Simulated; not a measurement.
# AlNi: a trial structure relaxed, part 2 of 4

Where does AlNi go from the start given, FeO type (R-3m, No. 166)?

DFT PBE, scalar-relativistic, plane waves, PAW.

### Step 3. Rough relaxation on the coarse mesh

The input, input.yaml:

```yaml
crystal:
  lattice:
    - [1.6159448276, 0.9329661813, 2.6786803395]
    - [-1.6159448276, 0.9329661813, 2.6786803395]
    - [0.0, -1.8659323626, 2.6786803395]
  atoms:
    - { symbol: Al, position: [0.0, 0.0, 0.0] }
    - { symbol: Ni, position: [0.5, 0.5, 0.5] }
basis:
  ecutwfc: 420
kpoints:
  mp_grid: { grid: [6, 6, 6] }
hamiltonian:
  xc: pbe
scf:
  occupations: { method: gaussian, width: 0.1 }
  lower_state_search: "off"
output:
  forces: true
  stress: true
  eigenvalues: true
relax:
  adjacent_minimum: "off"
  f_tol: 0.04
  max_steps: 70
  cell: { stress_tol: 0.4 }
```

Run with:

```sh
> dft run input.yaml --threads 1 --pin off --max-ram 2560MiB --backend cpu --events-out ev --progress --plain --runs-dir out
```

Standard output:

```text
Warning: RAYON_NUM_THREADS=1 ignored (pool sized by the plan → 1); use --threads N
Engine: dft, x86_64-unknown-linux-gnu
Pseudopotentials: kind: paw
Pseudopotential: Al, paw, valence charge 3, recommended cutoff 420 eV (normal), Al.paw
Pseudopotential: Ni, paw, valence charge 18, recommended cutoff 420 eV (normal), Ni.paw
Functional definition: PBE
  parameter kappa = 0.804
  parameter beta = 0.06672455060314922
  exchange = pbe_x(kappa = kappa, mu = beta*pi^2/3)
  correlation = pbe_c(beta = beta)
Crystal: 2 atoms, lattice volume = 24.231 Å³
Basis set: ecut = 420 eV, 489 PW (Γ), exchange–correlation on 48×48×48 points (8 copies of the dense FFT grid, shifted against one another)
Bands: 15, of which v1, the nominal top of the filled ones, is band 11 counted from 1 (10 counted from 0)
Symmetry: 12 space group operations
Space group: R-3m (ITA 166), of the structure as read, at distance tolerance 2.9e-5 Å
k-points: 32 of 216
Non-local potential: Al, projectors of the file, l = 0: 2, l = 1: 2, l = 2: 1
Non-local potential: Ni, projectors of the file, l = 0: 3, l = 1: 2, l = 2: 3, l = 3: 1
PAW form: soft (Blöchl's): semilocal exchange-correlation on the pseudo side does not see the compensation charge
PAW one-centre angular grid: Al, 110 points (default); XC on 64 Gauss nodes
PAW one-centre angular grid: Ni, 590 points (default); XC on 64 Gauss nodes
Initial density: superposition of atomic densities (neutral atoms: chi_scale 0, normalization atom), corrected by the library's trained network
Initial wavefunctions: pseudopotential atomic-orbital guess
Functional: x = pbe(κ = 0.804, μ = 0.2195149727645171), c = pbe(β = 0.06672455060314922)
SCF iter   1: F=—  HF=-6376.952533 eV  |F-HF|=—  |Δ(HF+E_count)|=         —  Δρ=5.51e-3  dr2=3.47e-3  ethr=1.77e-3  ⟨swp⟩=4.7  Hψ=2217  notcnv=0
preconditioner: auto → none  [metal: Δε(μ)=0.096 eV  Ē_g=9.485 eV  σ=0.100 eV  W_gap=0.46  n_scr=8 (ndim 8)  ℏωp=27.2 eV  f_vac=0.000  D(μ)=1.63/eV (n_scr^D=14)  sad-step TF]
SCF iter   2: F=—  HF=-6376.952278 eV  |F-HF|=—  |Δ(HF+E_count)|=   2.55e-4  Δρ=2.20e-3  dr2=5.04e-4  ethr=1.65e-5  ⟨swp⟩=1.8  Hψ=877  notcnv=0
SCF iter   3: F=—  HF=-6376.952264 eV  |F-HF|=—  |Δ(HF+E_count)|=   1.42e-5  Δρ=2.52e-4  dr2=5.23e-6  ethr=2.40e-6  ⟨swp⟩=1.3  Hψ=526  notcnv=0
SCF iter   4: F=—  HF=-6376.952261 eV  |F-HF|=—  |Δ(HF+E_count)|=   3.36e-6  Δρ=3.64e-5  dr2=1.53e-7  ethr=2.49e-8  ⟨swp⟩=2.5  Hψ=707  notcnv=0
iter 5 did not close the SCF: its close was put off for the readings that it lacked (scf_convergence_deferred on its scf_iter line)
SCF iter   5: F=-6376.952261 eV  HF=-6376.952261 eV  |F-HF|=8.21e-9  |Δ(HF+E_count)|=   1.13e-7  Δρ=8.37e-6  dr2=1.10e-8  ethr=7.31e-10  ⟨swp⟩=2.4  Hψ=670  notcnv=0
SCF iter   6: F=-6376.952261 eV  HF=-6376.952261 eV  |F-HF|=1.55e-11  |Δ(HF+E_count)|=   1.80e-9  Δρ=4.90e-7  dr2=2.50e-11  ethr=5.22e-11  ⟨swp⟩=3.5  Hψ=1712  notcnv=0
SCF 1 converged in 6 iterations: F = -6376.952261 eV  dr2 = 2.50e-11
relax step   1: F+E_penalty+E_count = -6376.95226067 eV  Δ(F+E_penalty+E_count) = +0.000e0 eV  max|allowed force component| = 1.578e-30 eV/Å  Δτ_max = 0.0000 Å  P = +26.550 GPa  Ω = 24.231 Å³  (6 SCF iters, dr2 threshold 1.00e-7 eV, accepted)
Crystal: 2 atoms, lattice volume = 26.184 Å³
Basis set: ecut = 420 eV, 531 PW (Γ), exchange–correlation on 48×48×48 points (8 copies of the dense FFT grid, shifted against one another)
Initial density: handed on by an earlier stage of this run
Initial wavefunctions: those handed on with the density
iter 1 solved again at ethr=3.91e-5 eV; its pass at ethr=3.10e-3 eV (dr2=8.22e-3 eV) is discarded
SCF iter   1: F=—  HF=-6377.200362 eV  |F-HF|=—  |Δ(HF+E_count)|=         —  Δρ=5.89e-3  dr2=7.57e-3  ethr=3.91e-5  ⟨swp⟩=2.0  Hψ=3301  notcnv=0
preconditioner: auto → none  [metal: Δε(μ)=0.089 eV  Ē_g=8.868 eV  σ=0.100 eV  W_gap=0.46  n_scr=8 (ndim 8)  ℏωp=26.2 eV  f_vac=0.000  D(μ)=1.01/eV (n_scr^D=8)]
SCF iter   2: F=—  HF=-6377.198517 eV  |F-HF|=—  |Δ(HF+E_count)|=   1.85e-3  Δρ=2.30e-3  dr2=1.34e-3  ethr=3.61e-5  ⟨swp⟩=1.0  Hψ=480  notcnv=0
SCF iter   3: F=—  HF=-6377.198031 eV  |F-HF|=—  |Δ(HF+E_count)|=   4.86e-4  Δρ=4.30e-4  dr2=2.84e-5  ethr=6.37e-6  ⟨swp⟩=1.3  Hψ=508  notcnv=0
SCF iter   4: F=—  HF=-6377.198034 eV  |F-HF|=—  |Δ(HF+E_count)|=   3.05e-6  Δρ=9.15e-5  dr2=1.61e-6  ethr=1.35e-7  ⟨swp⟩=2.0  Hψ=674  notcnv=0
iter 5 did not close the SCF: its close was put off for the readings that it lacked (scf_convergence_deferred on its scf_iter line)
SCF iter   5: F=-6377.198033 eV  HF=-6377.198034 eV  |F-HF|=3.24e-8  |Δ(HF+E_count)|=   8.53e-8  Δρ=1.35e-5  dr2=3.30e-8  ethr=7.67e-9  ⟨swp⟩=1.2  Hψ=514  notcnv=0
SCF iter   6: F=-6377.198034 eV  HF=-6377.198034 eV  |F-HF|=6.73e-11  |Δ(HF+E_count)|=  1.35e-10  Δρ=6.80e-7  dr2=5.86e-11  ethr=1.57e-10  ⟨swp⟩=2.6  Hψ=1735  notcnv=0
SCF 2 converged in 6 iterations: F = -6377.198034 eV  dr2 = 5.86e-11
relax step   2: F+E_penalty+E_count = -6377.19803351 eV  Δ(F+E_penalty+E_count) = -2.458e-1 eV  max|allowed force component| = 2.538e-29 eV/Å  Δτ_max = 0.0000 Å  P = +11.845 GPa  Ω = 26.184 Å³  energy of the carried Pulay correction = -7.885e-4 eV  (6 SCF iters, dr2 threshold 2.00e-7 eV, accepted)
Crystal: 2 atoms, lattice volume = 27.701 Å³
Basis set: ecut = 420 eV, 549 PW (Γ), exchange–correlation on 48×48×48 points (8 copies of the dense FFT grid, shifted against one another)
iter 1 solved again at ethr=2.13e-5 eV; its pass at ethr=3.10e-3 eV (dr2=4.46e-3 eV) is discarded
SCF iter   1: F=—  HF=-6377.297048 eV  |F-HF|=—  |Δ(HF+E_count)|=         —  Δρ=4.39e-3  dr2=4.21e-3  ethr=2.13e-5  ⟨swp⟩=1.5  Hψ=3358  notcnv=0
preconditioner: auto → none  [insulator: Δε(μ)=0.156 eV  Ē_g=8.482 eV  σ=0.100 eV  W_gap=0.68  n_scr=8 (ndim 8)  ℏωp=25.4 eV  f_vac=0.000  D(μ)=0.71/eV (n_scr^D=2)  ε∞_Penn≈10.0]
SCF iter   2: F=—  HF=-6377.296058 eV  |F-HF|=—  |Δ(HF+E_count)|=   9.91e-4  Δρ=1.71e-3  dr2=7.45e-4  ethr=2.00e-5  ⟨swp⟩=1.0  Hψ=480  notcnv=0
SCF iter   3: F=—  HF=-6377.295815 eV  |F-HF|=—  |Δ(HF+E_count)|=   2.43e-4  Δρ=3.20e-4  dr2=1.66e-5  ethr=3.55e-6  ⟨swp⟩=1.4  Hψ=506  notcnv=0
SCF iter   4: F=—  HF=-6377.295825 eV  |F-HF|=—  |Δ(HF+E_count)|=   9.69e-6  Δρ=8.69e-5  dr2=1.34e-6  ethr=7.92e-8  ⟨swp⟩=2.2  Hψ=735  notcnv=0
iter 5 did not close the SCF: its close was put off for the readings that it lacked (scf_convergence_deferred on its scf_iter line)
SCF iter   5: F=-6377.295825 eV  HF=-6377.295825 eV  |F-HF|=4.05e-8  |Δ(HF+E_count)|=   8.56e-8  Δρ=1.58e-5  dr2=4.20e-8  ethr=6.38e-9  ⟨swp⟩=1.7  Hψ=589  notcnv=0
SCF iter   6: F=-6377.295825 eV  HF=-6377.295825 eV  |F-HF|=3.09e-11  |Δ(HF+E_count)|=  7.89e-10  Δρ=6.97e-7  dr2=6.23e-11  ethr=2.00e-10  ⟨swp⟩=3.0  Hψ=1854  notcnv=0
SCF 3 converged in 6 iterations: F = -6377.295825 eV  dr2 = 6.23e-11
relax step   3: F+E_penalty+E_count = -6377.29582463 eV  Δ(F+E_penalty+E_count) = -9.779e-2 eV  max|allowed force component| = 2.577e-29 eV/Å  Δτ_max = 0.0000 Å  P = +3.156 GPa  Ω = 27.701 Å³  energy of the carried Pulay correction = -1.366e-3 eV  (6 SCF iters, dr2 threshold 2.00e-7 eV, accepted)
[... from here on, the SCF cycles and remarks between the steps are left out ...]
relax step   4: F+E_penalty+E_count = -6377.32993253 eV  Δ(F+E_penalty+E_count) = -3.411e-2 eV  max|allowed force component| = 8.940e-30 eV/Å  Δτ_max = 0.0000 Å  P = -0.711 GPa  Ω = 28.290 Å³  energy of the carried Pulay correction = -1.593e-3 eV  (6 SCF iters, dr2 threshold 2.00e-7 eV, accepted)
relax step   5: F+E_penalty+E_count = -6377.39520018 eV  Δ(F+E_penalty+E_count) = -6.527e-2 eV  max|allowed force component| = 6.626e-29 eV/Å  Δτ_max = 0.0000 Å  P = -2.533 GPa  Ω = 28.090 Å³  energy of the carried Pulay correction = -1.541e-3 eV  (6 SCF iters, dr2 threshold 2.00e-7 eV, accepted)
relax step   6: F+E_penalty+E_count = -6377.46387383 eV  Δ(F+E_penalty+E_count) = -6.867e-2 eV  max|allowed force component| = 3.261e-29 eV/Å  Δτ_max = 0.0000 Å  P = -4.509 GPa  Ω = 27.578 Å³  energy of the carried Pulay correction = -1.377e-3 eV  (6 SCF iters, dr2 threshold 2.00e-7 eV, accepted)
relax step   7: F+E_penalty+E_count = -6377.57343053 eV  Δ(F+E_penalty+E_count) = -1.096e-1 eV  max|allowed force component| = 1.473e-29 eV/Å  Δτ_max = 0.0000 Å  P = -2.944 GPa  Ω = 25.894 Å³  energy of the carried Pulay correction = -7.675e-4 eV  (6 SCF iters, dr2 threshold 2.00e-7 eV, accepted)
relax step   8: F+E_penalty+E_count = -6377.60195990 eV  Δ(F+E_penalty+E_count) = -2.853e-2 eV  max|allowed force component| = 7.994e-29 eV/Å  Δτ_max = 0.0000 Å  P = +0.919 GPa  Ω = 24.009 Å³  energy of the carried Pulay correction = -2.985e-5 eV  (6 SCF iters, dr2 threshold 2.00e-7 eV, accepted)
relax step   9: F+E_penalty+E_count = -6377.60852681 eV  Δ(F+E_penalty+E_count) = -6.567e-3 eV  max|allowed force component| = 6.679e-29 eV/Å  Δτ_max = 0.0000 Å  P = -0.062 GPa  Ω = 24.679 Å³  energy of the carried Pulay correction = -2.969e-4 eV  (6 SCF iters, dr2 threshold 2.00e-7 eV, accepted)
relax step  10: F+E_penalty+E_count = -6377.61017709 eV  Δ(F+E_penalty+E_count) = -1.650e-3 eV  max|allowed force component| = 1.304e-28 eV/Å  Δτ_max = 0.0000 Å  P = -0.340 GPa  Ω = 24.503 Å³  energy of the carried Pulay correction = -2.285e-4 eV  (6 SCF iters, dr2 threshold 2.00e-7 eV, accepted)
relax step  11: F+E_penalty+E_count = -6377.61025174 eV  Δ(F+E_penalty+E_count) = -7.465e-5 eV  max|allowed force component| = 1.262e-29 eV/Å  Δτ_max = 0.0000 Å  P = -0.017 GPa  Ω = 24.492 Å³  energy of the carried Pulay correction = -2.237e-4 eV  (6 SCF iters, dr2 threshold 2.00e-7 eV, accepted)
relax step  12: F+E_penalty+E_count = -6377.82844397 eV  Δ(F+E_penalty+E_count) = -2.182e-1 eV  max|allowed force component| = 1.262e-29 eV/Å  Δτ_max = 0.0000 Å  P = +9.019 GPa  Ω = 24.492 Å³  stress off target by 2.48e1 GPa  SCF on the basis re-selected at this cell (its energy is not comparable with the rows above)  (6 SCF iters)
relax step  13: F+E_penalty+E_count = -6377.87685765 eV  Δ(F+E_penalty+E_count) = -4.841e-2 eV  max|allowed force component| = 1.388e-28 eV/Å  Δτ_max = 0.0000 Å  P = +11.069 GPa  Ω = 24.015 Å³  energy of the carried Pulay correction = +1.886e-4 eV  (6 SCF iters, dr2 threshold 2.00e-7 eV, accepted)
relax step  14: F+E_penalty+E_count = -6377.97797340 eV  Δ(F+E_penalty+E_count) = -1.011e-1 eV  max|allowed force component| = 8.415e-30 eV/Å  Δτ_max = 0.0000 Å  P = +6.243 GPa  Ω = 24.427 Å³  energy of the carried Pulay correction = +5.787e-5 eV  (6 SCF iters, dr2 threshold 2.00e-7 eV, accepted)
relax step  15: F+E_penalty+E_count = -6378.02761476 eV  Δ(F+E_penalty+E_count) = -4.964e-2 eV  max|allowed force component| = 1.630e-29 eV/Å  Δτ_max = 0.0000 Å  P = +0.901 GPa  Ω = 25.060 Å³  energy of the carried Pulay correction = -2.273e-4 eV  (6 SCF iters, dr2 threshold 2.00e-7 eV, accepted)
relax step  16: F+E_penalty+E_count = -6378.03228849 eV  Δ(F+E_penalty+E_count) = -4.674e-3 eV  max|allowed force component| = 1.378e-28 eV/Å  Δτ_max = 0.0000 Å  P = -0.534 GPa  Ω = 25.085 Å³  energy of the carried Pulay correction = -2.192e-4 eV  (6 SCF iters, dr2 threshold 2.00e-7 eV, accepted)
relax step  17: F+E_penalty+E_count = -6378.03751713 eV  Δ(F+E_penalty+E_count) = -5.229e-3 eV  max|allowed force component| = 2.104e-29 eV/Å  Δτ_max = 0.0000 Å  P = +0.083 GPa  Ω = 25.070 Å³  energy of the carried Pulay correction = -2.212e-4 eV  (6 SCF iters, dr2 threshold 2.00e-7 eV, accepted)
relax step  18: F+E_penalty+E_count = -6378.03761782 eV  Δ(F+E_penalty+E_count) = -1.007e-4 eV  max|allowed force component| = 1.052e-30 eV/Å  Δτ_max = 0.0000 Å  P = -0.004 GPa  Ω = 25.073 Å³  energy of the carried Pulay correction = -2.216e-4 eV  (6 SCF iters, dr2 threshold 2.00e-7 eV, accepted)
relax step  19: F+E_penalty+E_count = -6378.04129218 eV  Δ(F+E_penalty+E_count) = -3.674e-3 eV  max|allowed force component| = 3.471e-29 eV/Å  Δτ_max = 0.0000 Å  P = +0.259 GPa  Ω = 25.073 Å³  stress off target by 7.85e-1 GPa  SCF on the basis re-selected at this cell (its energy is not comparable with the rows above)  (6 SCF iters)
relax step  20: F+E_penalty+E_count = -6378.04145008 eV  Δ(F+E_penalty+E_count) = -1.579e-4 eV  max|allowed force component| = 6.942e-29 eV/Å  Δτ_max = 0.0000 Å  P = +0.084 GPa  Ω = 25.093 Å³  energy of the carried Pulay correction = -5.187e-6 eV  (6 SCF iters, dr2 threshold 2.00e-7 eV, accepted)
iter 1 solved again at ethr=1.13e-8 eV; its pass at ethr=3.10e-3 eV (dr2=2.38e-6 eV) is discarded
SCF iter   1: F=—  HF=-6378.041444 eV  |F-HF|=—  |Δ(HF+E_count)|=         —  Δρ=1.32e-4  dr2=9.07e-8  ethr=1.13e-8  ⟨swp⟩=3.1  Hψ=3693  notcnv=0
preconditioner: auto → none  [insulator: Δε(μ)=0.122 eV  Ē_g=9.223 eV  σ=0.100 eV  W_gap=0.56  n_scr=2 (ndim 8)  ℏωp=26.7 eV  f_vac=0.000  D(μ)=0.86/eV (n_scr^D=2)  ε∞_Penn≈9.4]
SCF iter   2: F=—  HF=-6378.041449 eV  |F-HF|=—  |Δ(HF+E_count)|=   4.90e-6  Δρ=6.60e-5  dr2=2.32e-8  ethr=4.32e-10  ⟨swp⟩=2.1  Hψ=607  notcnv=0
SCF iter   3: F=—  HF=-6378.041451 eV  |F-HF|=—  |Δ(HF+E_count)|=   2.18e-6  Δρ=3.29e-6  dr2=1.40e-9  ethr=1.10e-10  ⟨swp⟩=1.0  Hψ=480  notcnv=0
iter 4 did not close the SCF: its close was put off for the readings that it lacked (scf_convergence_deferred on its scf_iter line)
SCF iter   4: F=-6378.041451 eV  HF=-6378.041451 eV  |F-HF|=5.91e-11  |Δ(HF+E_count)|=  8.07e-10  Δρ=6.10e-7  dr2=9.17e-11  ethr=6.68e-12  ⟨swp⟩=2.2  Hψ=682  notcnv=0
iter 5 did not close the SCF: its close was put off for the readings that it lacked (scf_convergence_deferred on its scf_iter line)
SCF iter   5: F=-6378.041451 eV  HF=-6378.041451 eV  |F-HF|=3.18e-11  |Δ(HF+E_count)|=  1.82e-12  Δρ=4.30e-7  dr2=3.94e-11  ethr=1.00e-12  ⟨swp⟩=1.0  Hψ=480  notcnv=0
iter 6 did not close the SCF: its close was put off for the readings that it lacked (scf_convergence_deferred on its scf_iter line)
SCF iter   6: F=-6378.041451 eV  HF=-6378.041451 eV  |F-HF|=3.64e-12  |Δ(HF+E_count)|=  8.19e-12  Δρ=1.60e-8  dr2=2.83e-14  ethr=1.00e-12  ⟨swp⟩=1.0  Hψ=480  notcnv=0
SCF iter   7: F=-6378.041451 eV  HF=-6378.041451 eV  |F-HF|=9.09e-13  |Δ(HF+E_count)|=  2.73e-12  Δρ=1.88e-9  dr2=8.28e-16  ethr=1.00e-12  ⟨swp⟩=1.4  Hψ=1157  notcnv=0
SCF 21 converged in 7 iterations: F = -6378.041451 eV  dr2 = 8.28e-16
relax step  21: F+E_penalty+E_count = -6378.04145087 eV  Δ(F+E_penalty+E_count) = -7.896e-7 eV  max|allowed force component| = 6.521e-29 eV/Å  Δτ_max = 0.0000 Å  P = +0.084 GPa  Ω = 25.093 Å³  stress off target by 1.28e-1 GPa  SCF on the basis re-selected at this cell (its energy is not comparable with the rows above)  (7 SCF iters)
basis re-selected at this cell: Δ(F+E_penalty+E_count) = -7.896e-7 eV, ΔP = -0.000 GPa vs the last step (what re-selecting the basis moved, of the pressure what is left beyond the Pulay correction that the steps carried, after the strain that the cell walked since its last selection, with what the two solves' SCF thresholds leave and, on support functions, any second-order correction that the steps lacked; it is no measure of the basis error at this ecutwfc). This SCF's stress stands 1.28e-1 GPa from its target on what of the cell is left free (relax.cell.stress_tol is 4.00e-1 GPa) and its largest allowed force component is 6.52e-29 eV/Å (relax.f_tol is 4.00e-2 eV/Å): within both
SCF converged after 7 iterations
Free energy (F): -6378.041451 eV
Harris-Foulkes:  -6378.041451 eV  (|F-HF|=9.09e-13)
Internal energy: -6378.037155 eV  (E = F + TS)
E sigma→0 (E₀):  -6378.039303 eV
Entropy (-TS):   -0.004296 eV (-2.148 meV/atom)
Fermi energy:    13.028879 eV
--- Per-component energies (eV) ---
  E_band       = -350.915007
  E_kinetic    = 308.845750
  E_local      = -4724.083438  (includes V_loc(G=0)·N_el)
  E_nonlocal   = 647.609925
  E_hartree    = 2045.052368
  E_xc         = -125.491227
  E_vxc        = -139.543506  (∫ρ·V_xc dr)
  E_paw        = -2099.768755  (= ΣΔE_a)
  E_vpaw       = -533.849050  (= ΣTr[D̂ρ^β])
  E_aug_tail   = 0.000577  (compensation charges beyond the density's cutoff)
  E_ewald      = -2430.202355
  E_smearing   = -0.004296  (= −TS)
  E_closure    = 0.000000  (closes the sum)
  Σ components = -6378.041451   (vs F -6378.041451, Δ=0.00e0)
--- Forces (eV/Å), atoms counted from 1 ---
  atom   1  Al     0.00000000     0.00000000     0.00000000
  atom   2  Ni     0.00000000    -0.00000000     0.00000000
  max |Σ_I F_I| component: 1.39e-28 eV/Å
--- Stress (GPa, compression-positive) ---
        0.061750      -0.000000      -0.000000
       -0.000000       0.061750       0.000000
       -0.000000       0.000000       0.128371
  P = ⅓ Tr σ = 0.0840 GPa (0.840 kbar)
--- Band table (eV; the first three rows and the last of 32) ---
  k-point 0: bands = ["-90.0974", "-50.6210", "-50.4056", "-50.4056", "2.1841", "9.3688", "11.0756", "11.2839", "11.2839", "11.7679", "11.7679", "15.3962", "27.4089", "27.4089", "27.9416"]
  k-point 1: bands = ["-90.0957", "-50.6191", "-50.4219", "-50.4097", "2.9639", "9.6704", "10.4801", "11.0829", "11.5517", "11.6951", "12.8344", "15.9448", "21.5318", "24.9902", "26.3829"]
  k-point 2: bands = ["-90.0923", "-50.6151", "-50.4546", "-50.4180", "5.1978", "9.6722", "10.4415", "10.8957", "11.5033", "12.1933", "14.1477", "15.4556", "18.6720", "21.3544", "23.5851"]
  k-point 31: bands = ["-90.0974", "-50.6214", "-50.4056", "-50.4056", "3.8155", "5.6869", "10.6046", "11.2814", "11.2814", "11.8165", "11.8165", "22.1713", "26.0047", "26.3815", "26.3815"]
--- Relaxed structure (18 steps of the walk, 18 accepted, 3 SCFs on fresh bases) ---
  F+E_penalty+E_count = -6378.04145087 eV   max|allowed force component| = 6.521e-29 eV/Å   (the final SCF, on the basis selected at the relaxed cell)
  cell:  # Å, volume = 25.0927 Å³
    - [1.3539486307046895, 0.7817026064062779, 3.9514187350540437]
    - [-1.3539486307046895, 0.7817026064062779, 3.9514187350540437]
    - [-1.753018582888552e-35, -1.5634052128125557, 3.9514187350540437]
  atoms:
    - { symbol: Al, position: [-8.267146587401755e-35, -1.124671914365541e-34, -1.2391076423457656e-34] }
    - { symbol: Ni, position: [0.5000000000000001, 0.5000000000000001, 0.5000000000000001] }
```

Run time: 49 s. Hardware: 1 thread of an x86-64 CPU, shared host; peak memory 0.33 GiB.

Relaxation path:

```csv
step,E - E(step 1) (eV/cell),largest force component (eV/Å),pressure (GPa),volume (Å³)
1,0.0000,0.0000,26.55,24.23
2,-0.2458,0.0000,11.85,26.18
3,-0.3436,0.0000,3.16,27.70
4,-0.3777,0.0000,-0.71,28.29
5,-0.4429,0.0000,-2.53,28.09
6,-0.5116,0.0000,-4.51,27.58
7,-0.6212,0.0000,-2.94,25.89
8,-0.6497,0.0000,0.92,24.01
9,-0.6563,0.0000,-0.06,24.68
10,-0.6579,0.0000,-0.34,24.50
11,-0.6580,0.0000,-0.02,24.49
12,-0.8762,0.0000,9.02,24.49
13,-0.9246,0.0000,11.07,24.01
14,-1.0257,0.0000,6.24,24.43
15,-1.0754,0.0000,0.90,25.06
16,-1.0800,0.0000,-0.53,25.08
17,-1.0853,0.0000,0.08,25.07
18,-1.0854,0.0000,0.00,25.07
19,-1.0890,0.0000,0.26,25.07
20,-1.0892,0.0000,0.08,25.09
21,-1.0892,0.0000,0.08,25.09
```

Step 1 is the start. Steps 12, 19, 21 each repeat the geometry before them on a plane-wave basis chosen anew, so the energy can jump there without any move.

Lengths and angles in the start's conventional setting:

|  | before | after | change |
| --- | --- | --- | --- |
| a (Å) | 3.232 | 2.708 | -16.2 % |
| b (Å) | 3.232 | 2.708 | -16.2 % |
| c (Å) | 8.036 | 11.854 | +47.5 % |
| volume (Å³/atom) | 12.12 | 12.55 | +3.6 % |
| shortest distance (Å) | 2.297 | 2.519 | +9.7 % |
| space group (0.01 Å) | R-3m | R-3m | same |

The run keeps the 12 symmetry operations of the start, so it could not have lowered the symmetry.

(Part 2 of 4 ends here.)
